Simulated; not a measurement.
# Hf3ZnN: a trial structure relaxed, part 3 of 3

Where does Hf3ZnN go from the start given, cubic perovskite type (Pm-3m, No. 221)?

DFT r2SCAN, scalar-relativistic, plane waves, PAW. Earlier steps stand in the parts before.

**4. Relaxing cell and atoms**

Input file input.yaml:

```yaml
crystal:
  lattice:
    - [4.3702515614, 0.0, 0.0]
    - [0.0, 4.3702515614, 0.0]
    - [0.0, 0.0, 4.3702515614]
  atoms:
    - { symbol: Hf, position: [0.0, 0.5, 0.5] }
    - { symbol: Hf, position: [0.5, 0.0, 0.5] }
    - { symbol: Hf, position: [0.5, 0.5, 0.0] }
    - { symbol: Zn, position: [0.0, 0.0, 0.0] }
    - { symbol: "N", position: [0.5, 0.5, 0.5] }
basis:
  ecutwfc: 500
kpoints:
  mp_grid: { grid: [8, 8, 8] }
hamiltonian:
  xc: r2scan
scf:
  occupations: { method: gaussian, width: 0.1 }
output:
  forces: true
  stress: true
  eigenvalues: true
  write_density: true
  write_potential: true
  elf: true
  volumetric_format: npy
relax:
  adjacent_minimum: "off"
  f_tol: 0.01
  max_steps: 80
  cell: { stress_tol: 0.05 }
```

Command:

```
dft run input.yaml --threads 1 --pin off --max-ram 2560MiB --backend cpu --events-out ev --progress --plain --runs-dir out
```

Standard output:

```text
Warning: RAYON_NUM_THREADS=1 ignored (pool sized by the plan → 1); use --threads N
Engine: dft, aarch64-unknown-linux-gnu
Pseudopotentials: kind: paw
Pseudopotential: Hf, paw, valence charge 26, recommended cutoff 500 eV (meta_gga), Hf.paw
Pseudopotential: Zn, paw, valence charge 12, recommended cutoff 500 eV (meta_gga), Zn.paw
Pseudopotential: N, paw, valence charge 5, recommended cutoff 500 eV (meta_gga), N.paw
Functional definition: r2SCAN
  parameter k0 = 0.174
  parameter k1 = 0.065
  parameter a1 = 4.9479
  exchange = r2scan_x(k0 = k0, k1 = k1, a1 = a1)
  correlation = r2scan_c
Crystal: 5 atoms, lattice volume = 83.468 Å³
Basis set: ecut = 500 eV, 2103 PW (Γ), exchange–correlation on 128×128×128 points (64 copies of the dense FFT grid, shifted against one another)
Bands: 57, of which v1, the nominal top of the filled ones, is band 48 counted from 1 (47 counted from 0)
Symmetry: 48 space group operations
Space group: Pm-3m (ITA 221), of the structure as read, at distance tolerance 4.4e-5 Å
k-points: 35 of 512
Non-local potential: Hf, projectors of the file, l = 0: 3, l = 1: 2, l = 2: 2, l = 3: 3
Non-local potential: Zn, projectors of the file, l = 0: 2, l = 1: 2, l = 2: 3, l = 3: 1
Non-local potential: N, projectors of the file, l = 0: 2, l = 1: 2, l = 2: 1
PAW form: soft (Blöchl's): semilocal exchange-correlation on the pseudo side does not see the compensation charge
PAW frozen core: Hf, regenerated for the run's functional (the file was generated under x = pbe(κ = 0.804, μ = 0.2195149727645171), c = pbe(β = 0.06672455060314922))
PAW frozen core: Zn, regenerated for the run's functional (the file was generated under x = pbe(κ = 0.804, μ = 0.2195149727645171), c = pbe(β = 0.06672455060314922))
PAW frozen core: N, regenerated for the run's functional (the file was generated under x = pbe(κ = 0.804, μ = 0.2195149727645171), c = pbe(β = 0.06672455060314922))
PAW one-centre angular grid: Hf, 974 points (default); XC on 160 Gauss nodes
PAW one-centre angular grid: Zn, 590 points (default); XC on 261 of its mesh's 2673 points in the sphere
PAW one-centre angular grid: N, 302 points (default); XC on 160 Gauss nodes
Initial density: superposition of atomic densities (neutral atoms: chi_scale 0, normalization atom), corrected by the library's trained network
Initial wavefunctions: pseudopotential atomic-orbital guess
Functional: x = r2scan, c = r2scan; τ floored in thin density (d = 2e-4 eV/Å³)
SCF iter   1: F=—  HF=-50913.602359 eV  |F-HF|=—  |Δ(HF+E_count)|=         —  Δρ=1.38e-2  dr2=9.07e-2  dr2_τ=1.92e-1  ethr=1.77e-3  ⟨swp⟩=5.8  Hψ=6379  notcnv=0
preconditioner: auto → Kerker (q_TF=auto, 2.788 Å⁻¹)  [metal: Δε(μ)=0.030 eV  Ē_g=17.400 eV  σ=0.100 eV  W_gap=0.17  n_scr=26 (ndim 8)  ℏωp=38.3 eV  f_vac=0.000  D(μ)=2.74/eV (n_scr^D=18)]
SCF iter   2: F=—  HF=-50913.669261 eV  |F-HF|=—  |Δ(HF+E_count)|=   6.69e-2  Δρ=4.44e-3  dr2=1.65e-2  dr2_τ=3.15e-3  ethr=9.55e-5  ⟨swp⟩=2.0  Hψ=4219  notcnv=0  defer=86
SCF iter   3: F=—  HF=-50913.664899 eV  |F-HF|=—  |Δ(HF+E_count)|=   4.36e-3  Δρ=3.80e-3  dr2=1.04e-2  dr2_τ=4.62e-4  ethr=1.74e-5  ⟨swp⟩=2.0  Hψ=3033  notcnv=0  defer=86
SCF iter   4: F=—  HF=-50913.665516 eV  |F-HF|=—  |Δ(HF+E_count)|=   6.18e-4  Δρ=1.44e-3  dr2=9.32e-4  dr2_τ=6.62e-5  ethr=1.09e-5  ⟨swp⟩=2.0  Hψ=3153  notcnv=0  defer=86
SCF iter   5: F=—  HF=-50913.665267 eV  |F-HF|=—  |Δ(HF+E_count)|=   2.49e-4  Δρ=4.50e-4  dr2=3.74e-4  dr2_τ=1.41e-5  ethr=9.81e-7  ⟨swp⟩=2.2  Hψ=3507  notcnv=0  defer=86
SCF iter   6: F=—  HF=-50913.665256 eV  |F-HF|=—  |Δ(HF+E_count)|=   1.12e-5  Δρ=2.99e-4  dr2=1.54e-4  dr2_τ=1.45e-6  ethr=3.93e-7  ⟨swp⟩=2.0  Hψ=2284  notcnv=0  defer=86
SCF iter   7: F=—  HF=-50913.665246 eV  |F-HF|=—  |Δ(HF+E_count)|=   9.87e-6  Δρ=1.11e-4  dr2=1.88e-5  dr2_τ=3.96e-7  ethr=1.62e-7  ⟨swp⟩=2.0  Hψ=2327  notcnv=0  defer=86
SCF iter   8: F=—  HF=-50913.665250 eV  |F-HF|=—  |Δ(HF+E_count)|=   3.62e-6  Δρ=5.91e-5  dr2=3.34e-6  dr2_τ=1.48e-7  ethr=1.98e-8  ⟨swp⟩=2.0  Hψ=2887  notcnv=0  defer=86
SCF iter   9: F=—  HF=-50913.665249 eV  |F-HF|=—  |Δ(HF+E_count)|=   4.65e-7  Δρ=2.35e-5  dr2=6.08e-7  dr2_τ=4.09e-8  ethr=3.52e-9  ⟨swp⟩=2.0  Hψ=3210  notcnv=0  defer=86
SCF iter  10: F=-50913.665249 eV  HF=-50913.665249 eV  |F-HF|=2.41e-8  |Δ(HF+E_count)|=   4.48e-8  Δρ=5.93e-6  dr2=3.92e-8  dr2_τ=3.26e-10  ethr=1.05e-10  ⟨swp⟩=11.7  Hψ=15067  notcnv=0
SCF 1 converged in 10 iterations: F = -50913.665249 eV  dr2 = 3.92e-8
relax step   1: F+E_penalty+E_count = -50913.66524924 eV  Δ(F+E_penalty+E_count) = +0.000e0 eV  max|allowed force component| = 7.363e-29 eV/Å  Δτ_max = 0.0000 Å  P = -0.114 GPa  Ω = 83.468 Å³  (10 SCF iters, dr2 threshold 1.00e-7 eV, accepted)
Crystal: 5 atoms, lattice volume = 83.361 Å³
Initial density: handed on by an earlier stage of this run
Initial wavefunctions: those handed on with the density
iter 1 solved again at ethr=2.57e-8 eV; its pass at ethr=3.10e-3 eV (dr2=2.44e-5 eV) is discarded
SCF iter   1: F=—  HF=-50913.665155 eV  |F-HF|=—  |Δ(HF+E_count)|=         —  Δρ=1.62e-4  dr2=2.40e-5  dr2_τ=9.33e-5  ethr=2.57e-8  ⟨swp⟩=2.0  Hψ=8189  notcnv=0
preconditioner: auto → Kerker (q_TF=auto, 2.788 Å⁻¹)  [metal: Δε(μ)=0.022 eV  Ē_g=17.160 eV  σ=0.100 eV  W_gap=0.12  n_scr=26 (ndim 8)  ℏωp=38.4 eV  f_vac=0.000  D(μ)=2.71/eV (n_scr^D=18)]
SCF iter   2: F=—  HF=-50913.665278 eV  |F-HF|=—  |Δ(HF+E_count)|=   1.23e-4  Δρ=6.06e-5  dr2=5.68e-6  dr2_τ=1.20e-7  ethr=2.53e-8  ⟨swp⟩=2.0  Hψ=3658  notcnv=0
SCF iter   3: F=—  HF=-50913.665277 eV  |F-HF|=—  |Δ(HF+E_count)|=   1.38e-6  Δρ=4.31e-5  dr2=2.48e-6  dr2_τ=9.34e-8  ethr=5.98e-9  ⟨swp⟩=2.0  Hψ=3142  notcnv=0
SCF iter   4: F=—  HF=-50913.665277 eV  |F-HF|=—  |Δ(HF+E_count)|=   5.22e-7  Δρ=2.05e-5  dr2=3.99e-7  dr2_τ=1.23e-8  ethr=2.61e-9  ⟨swp⟩=2.0  Hψ=2456  notcnv=0
SCF iter   5: F=—  HF=-50913.665277 eV  |F-HF|=—  |Δ(HF+E_count)|=   6.53e-9  Δρ=1.30e-5  dr2=2.21e-7  dr2_τ=2.31e-8  ethr=4.20e-10  ⟨swp⟩=2.0  Hψ=3236  notcnv=0
SCF iter   6: F=-50913.665276 eV  HF=-50913.665276 eV  |F-HF|=1.29e-8  |Δ(HF+E_count)|=   3.91e-8  Δρ=5.47e-6  dr2=1.99e-8  dr2_τ=4.50e-10  ethr=3.42e-11  ⟨swp⟩=6.3  Hψ=13637  notcnv=0
SCF 2 converged in 6 iterations: F = -50913.665276 eV  dr2 = 1.99e-8
relax step   2: F+E_penalty+E_count = -50913.66527648 eV  Δ(F+E_penalty+E_count) = -2.724e-5 eV  max|allowed force component| = 9.046e-30 eV/Å  Δτ_max = 0.0000 Å  P = +0.094 GPa  Ω = 83.361 Å³  energy of the carried Pulay correction = +2.046e-5 eV  (6 SCF iters, dr2 threshold 3.25e-8 eV, accepted)
Crystal: 5 atoms, lattice volume = 83.409 Å³
iter 1 solved again at ethr=5.28e-9 eV; its pass at ethr=3.10e-3 eV (dr2=5.02e-6 eV) is discarded
SCF iter   1: F=—  HF=-50913.665257 eV  |F-HF|=—  |Δ(HF+E_count)|=         —  Δρ=7.58e-5  dr2=4.94e-6  dr2_τ=1.92e-5  ethr=5.28e-9  ⟨swp⟩=2.0  Hψ=8190  notcnv=0
preconditioner: auto → Kerker (q_TF=auto, 2.788 Å⁻¹)  [metal: Δε(μ)=0.023 eV  Ē_g=17.160 eV  σ=0.100 eV  W_gap=0.13  n_scr=26 (ndim 8)  ℏωp=38.4 eV  f_vac=0.000  D(μ)=2.71/eV (n_scr^D=18)]
SCF iter   2: F=—  HF=-50913.665282 eV  |F-HF|=—  |Δ(HF+E_count)|=   2.51e-5  Δρ=2.72e-5  dr2=1.10e-6  dr2_τ=2.52e-8  ethr=5.20e-9  ⟨swp⟩=2.0  Hψ=3658  notcnv=0
SCF iter   3: F=—  HF=-50913.665281 eV  |F-HF|=—  |Δ(HF+E_count)|=   2.78e-7  Δρ=1.93e-5  dr2=4.84e-7  dr2_τ=1.83e-8  ethr=1.15e-9  ⟨swp⟩=2.0  Hψ=3142  notcnv=0
SCF iter   4: F=—  HF=-50913.665281 eV  |F-HF|=—  |Δ(HF+E_count)|=   9.81e-8  Δρ=8.93e-6  dr2=7.29e-8  dr2_τ=2.28e-9  ethr=5.10e-10  ⟨swp⟩=2.0  Hψ=2458  notcnv=0
SCF iter   5: F=—  HF=-50913.665281 eV  |F-HF|=—  |Δ(HF+E_count)|=   2.72e-9  Δρ=5.57e-6  dr2=4.03e-8  dr2_τ=4.04e-9  ethr=2.32e-11  ⟨swp⟩=7.9  Hψ=12335  notcnv=0
SCF iter   6: F=-50913.665281 eV  HF=-50913.665281 eV  |F-HF|=2.23e-9  |Δ(HF+E_count)|=   6.76e-9  Δρ=2.37e-6  dr2=3.63e-9  dr2_τ=8.35e-11  ethr=2.32e-11  ⟨swp⟩=5.3  Hψ=12153  notcnv=0
SCF 3 converged in 6 iterations: F = -50913.665281 eV  dr2 = 3.63e-9
relax step   3: F+E_penalty+E_count = -50913.66528137 eV  Δ(F+E_penalty+E_count) = -4.891e-6 eV  max|allowed force component| = 6.306e-29 eV/Å  Δτ_max = 0.0000 Å  P = -0.000 GPa  Ω = 83.409 Å³  energy of the carried Pulay correction = +1.122e-5 eV  (6 SCF iters, dr2 threshold 2.21e-8 eV, accepted)
Initial wavefunctions: pseudopotential atomic-orbital guess (no wavefunctions were taken with the density)
iter 1 solved again at ethr=2.03e-8 eV; its pass at ethr=3.10e-3 eV (dr2=1.93e-5 eV) is discarded
SCF iter   1: F=—  HF=-50913.665272 eV  |F-HF|=—  |Δ(HF+E_count)|=         —  Δρ=2.63e-6  dr2=4.33e-9  dr2_τ=2.05e-10  ethr=2.03e-8  ⟨swp⟩=3.8  Hψ=12608  notcnv=0
SCF iter   2: F=—  HF=-50913.665276 eV  |F-HF|=—  |Δ(HF+E_count)|=   3.80e-6  Δρ=1.12e-6  dr2=1.01e-9  dr2_τ=5.90e-11  ethr=4.56e-12  ⟨swp⟩=3.0  Hψ=4624  notcnv=0
SCF iter   3: F=—  HF=-50913.665276 eV  |F-HF|=—  |Δ(HF+E_count)|=  2.91e-11  Δρ=8.76e-7  dr2=4.89e-10  dr2_τ=2.11e-11  ethr=1.06e-12  ⟨swp⟩=2.9  Hψ=3672  notcnv=0
SCF iter   4: F=—  HF=-50913.665276 eV  |F-HF|=—  |Δ(HF+E_count)|=  1.31e-10  Δρ=2.72e-7  dr2=8.16e-11  dr2_τ=4.50e-12  ethr=1.00e-12  ⟨swp⟩=2.5  Hψ=2847  notcnv=0
SCF iter   5: F=-50913.665276 eV  HF=-50913.665276 eV  |F-HF|=1.46e-11  |Δ(HF+E_count)|=  1.46e-11  Δρ=1.26e-7  dr2=2.28e-11  dr2_τ=1.03e-12  ethr=1.00e-12  ⟨swp⟩=6.0  Hψ=9151  notcnv=0
SCF 4 converged in 5 iterations: F = -50913.665276 eV  dr2 = 2.28e-11
relax step   4: F+E_penalty+E_count = -50913.66527614 eV  Δ(F+E_penalty+E_count) = +5.238e-6 eV  max|allowed force component| = 5.280e-29 eV/Å  Δτ_max = 0.0000 Å  P = -0.000 GPa  Ω = 83.409 Å³  stress off target by 2.37e-4 GPa  SCF on the basis re-selected at this cell (its energy is not comparable with the rows above)  (5 SCF iters)
basis re-selected at this cell: Δ(F+E_penalty+E_count) = +5.238e-6 eV, ΔP = -0.000 GPa vs the last step (what re-selecting the basis moved, of the pressure what is left beyond the Pulay correction that the steps carried, after the strain that the cell walked since its last selection, with what the two solves' SCF thresholds leave and, on support functions, any second-order correction that the steps lacked; it is no measure of the basis error at this ecutwfc). This SCF's stress stands 2.37e-4 GPa from its target on what of the cell is left free (relax.cell.stress_tol is 5.00e-2 GPa) and its largest allowed force component is 5.28e-29 eV/Å (relax.f_tol is 1.00e-2 eV/Å): within both
SCF converged after 5 iterations
Free energy (F): -50913.665276 eV
Harris-Foulkes:  -50913.665276 eV  (|F-HF|=1.46e-11)
Internal energy: -50913.651720 eV  (E = F + TS)
E sigma→0 (E₀):  -50913.658498 eV
Entropy (-TS):   -0.013556 eV (-2.711 meV/atom)
Fermi energy:    19.167638 eV
--- Per-component energies (eV) ---
  E_band       = 163.911856
  E_kinetic    = 1539.734571
  E_local      = -17350.318828  (includes V_loc(G=0)·N_el)
  E_nonlocal   = -3089.481284
  E_hartree    = 8094.959746
  E_xc         = -1035.977889
  E_vxc        = -1022.115689  (∫ρ·V_xc dr)
  E_paw        = -22829.191514  (= ΣΔE_a)
  E_vpaw       = 3844.471209  (= ΣTr[D̂ρ^β])
  E_aug_tail   = -0.000034  (compensation charges beyond the density's cutoff)
  E_vtau       = 51.702294  (kinetic-family band-sum trace: ∫τ·v_τ [+ j·A + Jᵃ·Aᵃ] dr)
  E_ewald      = -16244.128871
  E_core_change = 0.752382  (= ΣΔE_core)
  E_smearing   = -0.013556  (= −TS)
  E_closure    = 0.000000  (closes the sum)
  Σ components = -50913.665276   (vs F -50913.665276, Δ=0.00e0)
--- Forces (eV/Å), atoms counted from 1 ---
  atom   1  Hf     0.00000000     0.00000000    -0.00000000
  atom   2  Hf    -0.00000000    -0.00000000    -0.00000000
  atom   3  Hf     0.00000000     0.00000000     0.00000000
  atom   4  Zn    -0.00000000     0.00000000    -0.00000000
  atom   5  N     -0.00000000    -0.00000000     0.00000000
  max |Σ_I F_I| component: 3.89e-29 eV/Å
--- Stress (GPa, compression-positive) ---
       -0.000237       0.000000       0.000000
        0.000000      -0.000237       0.000000
        0.000000       0.000000      -0.000237
  P = ⅓ Tr σ = -0.0002 GPa (-0.002 kbar)
--- Band table (eV; the first three rows and the last of 35) ---
  k-point 0: bands = ["-44.8895", "-44.7944", "-44.7944", "-13.3408", "-13.3408", "-13.3408", "-12.8227", "-12.8227", "-12.8227", "-12.6047", "-12.6047", "-12.6047", "1.0697", "6.6946", "6.6946", "6.6946", "6.7072", "6.7152", "6.7152", "6.7152", "6.7226", "6.7226", "6.7226", "6.7605", "6.7605", "6.7605", "6.7777", "6.7777", "6.7777", "6.7843", "6.7843", "6.8020", "6.8020", "6.8020", "11.1989", "11.6717", "11.6717", "11.7481", "11.7481", "11.7481", "15.0737", "15.0737", "15.0737", "17.0182", "17.0182", "17.0769", "17.0769", "17.0769", "20.9906", "20.9906", "20.9906", "22.0644", "22.0644", "22.0644", "23.4960", "23.4960", "24.8390"]
  k-point 1: bands = ["-44.8863", "-44.7976", "-44.7944", "-13.3255", "-13.3255", "-13.3205", "-12.8280", "-12.8280", "-12.8249", "-12.6409", "-12.6160", "-12.6160", "1.1784", "6.6971", "6.6971", "6.6973", "6.7095", "6.7147", "6.7164", "6.7164", "6.7230", "6.7230", "6.7243", "6.7595", "6.7596", "6.7596", "6.7774", "6.7774", "6.7803", "6.7814", "6.7843", "6.7999", "6.8000", "6.8000", "11.3408", "11.6854", "11.6913", "11.7522", "11.7565", "11.7565", "14.5958", "14.9544", "14.9544", "16.8619", "17.1258", "17.1936", "17.1983", "17.1983", "20.4997", "20.7489", "20.7489", "21.8848", "22.5701", "22.5701", "23.5030", "23.8759", "25.1719"]
  k-point 2: bands = ["-44.8774", "-44.8065", "-44.7943", "-13.2845", "-13.2845", "-13.2605", "-12.8454", "-12.8454", "-12.8301", "-12.7390", "-12.6426", "-12.6426", "1.4533", "6.7037", "6.7037", "6.7038", "6.7137", "6.7158", "6.7188", "6.7188", "6.7245", "6.7245", "6.7290", "6.7570", "6.7576", "6.7576", "6.7733", "6.7762", "6.7762", "6.7843", "6.7903", "6.7943", "6.7948", "6.7948", "11.6289", "11.7172", "11.7623", "11.7774", "11.7774", "11.8229", "13.6589", "14.7224", "14.7224", "16.1994", "17.2545", "17.3717", "17.3717", "17.6987", "20.0610", "20.7051", "20.7051", "21.4655", "23.2041", "23.2041", "23.4473", "24.0592", "24.1026"]
  k-point 34: bands = ["-44.8256", "-44.8256", "-44.8256", "-13.8880", "-13.1998", "-13.1998", "-13.1998", "-12.6162", "-12.6162", "-12.5917", "-12.5917", "-12.5917", "3.3723", "6.7026", "6.7026", "6.7026", "6.7236", "6.7236", "6.7250", "6.7250", "6.7250", "6.7416", "6.7416", "6.7416", "6.7708", "6.7708", "6.7708", "6.8003", "6.8003", "6.8143", "6.8143", "6.8143", "6.8145", "6.9868", "11.0460", "11.0460", "11.0460", "11.8663", "11.8663", "11.9285", "11.9285", "11.9285", "13.4084", "18.0509", "18.0509", "18.0509", "18.9391", "18.9391", "18.9391", "19.9657", "19.9657", "19.9657", "23.0314", "23.0314", "24.9583", "25.5064", "25.5064"]
--- Relaxed structure (3 steps of the walk, 3 accepted, 1 SCFs on fresh bases) ---
  F+E_penalty+E_count = -50913.66527614 eV   max|allowed force component| = 5.280e-29 eV/Å   (the final SCF, on the basis selected at the relaxed cell)
  cell:  # Å, volume = 83.4094 Å³
    - [4.369230207354578, -1.6049416203226966e-34, -4.81482486096809e-35]
    - [-2.246918268451775e-34, 4.369230207354578, 0.0]
    - [-3.2098832406453934e-35, 0.0, 4.369230207354578]
  atoms:
    - { symbol: Hf, position: [-1.5493038244410224e-37, 0.5000000000000001, 0.5000000000000001] }
    - { symbol: Hf, position: [0.5000000000000001, 2.869081156995644e-38, 0.5000000000000001] }
    - { symbol: Hf, position: [0.5000000000000001, 0.5000000000000001, 2.2952649266786374e-38] }
    - { symbol: Zn, position: [6.025070410846339e-38, 1.068816020189552e-47, -4.1601676779142613e-38] }
    - { symbol: N, position: [0.5000000000000001, 0.5000000000000001, 0.5000000000000001] }
```

It took 74 s on 1 thread of Arm Neoverse V2, shared host; peak memory 0.61 GiB.

Step by step:

```
step  E - E(step 1) (eV/cell)  largest force component (eV/Å)  pressure (GPa)  volume (Å³)
   1                   0.0000                          0.0000           -0.11        83.47
   2                   0.0000                          0.0000            0.09        83.36
   3                   0.0000                          0.0000            0.00        83.41
   4                   0.0000                          0.0000            0.00        83.41
```

Step 1 is the start. Step 4 repeats the geometry before it on a plane-wave basis chosen anew for that cell, so its energy need not be comparable with the rows above.

|  | before | after | change |
| --- | --- | --- | --- |
| a (Å) | 4.370 | 4.369 | 0.0 % |
| b (Å) | 4.370 | 4.369 | 0.0 % |
| c (Å) | 4.370 | 4.369 | 0.0 % |
| volume (Å³/atom) | 16.69 | 16.68 | -0.1 % |
| shortest distance (Å) | 2.185 | 2.185 | 0.0 % |
| space group (0.01 Å) | Pm-3m | Pm-3m | same |

Forces and stress were held to the start's 48 operations: a distortion of lower symmetry was not tested.

Density in a lattice plane of the grid's cell (edges 4.37 and 4.37 Å, at 0.500 of the third edge), which holds Hf and N.

Values in e/Å³, 12 rows by 12 columns:
```
 0.14  0.14  0.16  0.35  2.47 11.27 20.01 11.27  2.47  0.35  0.16  0.14
 0.16  0.16  0.16  0.22  0.69  2.48  4.23  2.48  0.69  0.22  0.16  0.16
 0.47  0.35  0.22  0.20  0.30  0.52  0.69  0.52  0.30  0.20  0.22  0.35
 4.20  2.47  0.69  0.30  0.45  0.86  1.17  0.86  0.45  0.30  0.69  2.47
19.95 11.27  2.48  0.52  0.86  2.17  3.07  2.17  0.86  0.52  2.48 11.27
35.47 20.01  4.23  0.69  1.17  3.07  3.46  3.07  1.17  0.69  4.23 20.01
19.95 11.27  2.48  0.52  0.86  2.17  3.07  2.17  0.86  0.52  2.48 11.27
 4.20  2.47  0.69  0.30  0.45  0.86  1.17  0.86  0.45  0.30  0.69  2.47
 0.47  0.35  0.22  0.20  0.30  0.52  0.69  0.52  0.30  0.20  0.22  0.35
 0.16  0.16  0.16  0.22  0.69  2.48  4.23  2.48  0.69  0.22  0.16  0.16
 0.14  0.14  0.16  0.35  2.47 11.27 20.01 11.27  2.47  0.35  0.16  0.14
 0.15  0.14  0.16  0.47  4.20 19.95 35.47 19.95  4.20  0.47  0.16  0.14
```
Columns run along the first of these edges and rows up along the second, over one cell in 12 and 12 even steps from the bottom left corner. Atoms in the plane (fractional): Hf at (1.00, 0.50), Hf at (0.50, 0.00), N at (0.50, 0.50).

ELF in the same plane.

Values, 12 rows by 12 columns:
```
0.52 0.47 0.25 0.16 0.56 0.83 0.83 0.83 0.56 0.16 0.25 0.47
0.23 0.25 0.24 0.14 0.23 0.50 0.60 0.50 0.23 0.14 0.24 0.25
0.19 0.16 0.14 0.17 0.18 0.19 0.20 0.19 0.18 0.17 0.14 0.16
0.67 0.56 0.23 0.18 0.51 0.69 0.71 0.69 0.51 0.18 0.23 0.56
0.83 0.83 0.50 0.19 0.69 0.75 0.54 0.75 0.69 0.19 0.50 0.83
0.75 0.83 0.60 0.20 0.71 0.54 0.00 0.54 0.71 0.20 0.60 0.83
0.83 0.83 0.50 0.19 0.69 0.75 0.54 0.75 0.69 0.19 0.50 0.83
0.67 0.56 0.23 0.18 0.51 0.69 0.71 0.69 0.51 0.18 0.23 0.56
0.19 0.16 0.14 0.17 0.18 0.19 0.20 0.19 0.18 0.17 0.14 0.16
0.23 0.25 0.24 0.14 0.23 0.50 0.60 0.50 0.23 0.14 0.24 0.25
0.52 0.47 0.25 0.16 0.56 0.83 0.83 0.83 0.56 0.16 0.25 0.47
0.60 0.52 0.23 0.19 0.67 0.83 0.75 0.83 0.67 0.19 0.23 0.52
```
Columns run along the first of these edges and rows up along the second, over one cell in 12 and 12 even steps from the bottom left corner. Atoms in the plane (fractional): Hf at (1.00, 0.50), Hf at (0.50, 0.00), N at (0.50, 0.50).

Both are smooth fields of the valence electrons: close to the nuclei they are not physical.

Maxima of ELF outside the ion cores: 0.81 in the shell around N, 0.7 Å from N; 0.60 between the atoms, 2.2 Å from Hf.

**5. Results**

This closing draws on all 3 parts. Changes of volume or cell count from the first structure of part 1.

Formation energies count from the elements, computed with the same settings in runs not shown here.

| quantity | value |
| --- | --- |
| cell | a = 4.369 Å, b = 4.369 Å, c = 4.369 Å, α = 90.00°, β = 90.00°, γ = 90.00° |
| space group | Pm-3m (No. 221) |
| volume | 16.68 Å³/atom |
| gap on the mesh | none (metal) |
| formation energy from the elements | -0.799 eV/atom |

The space group stayed Pm-3m, and from the first guess the volume went from 15.78 to 16.68 Å³/atom. With -0.80 eV/atom it lies under the elements, which doesn't yet make it stable against other compounds of them. Spin-orbit coupling is left out for Hf. Spin polarisation is off in the runs that give these values; a magnetic solution could lie lower.
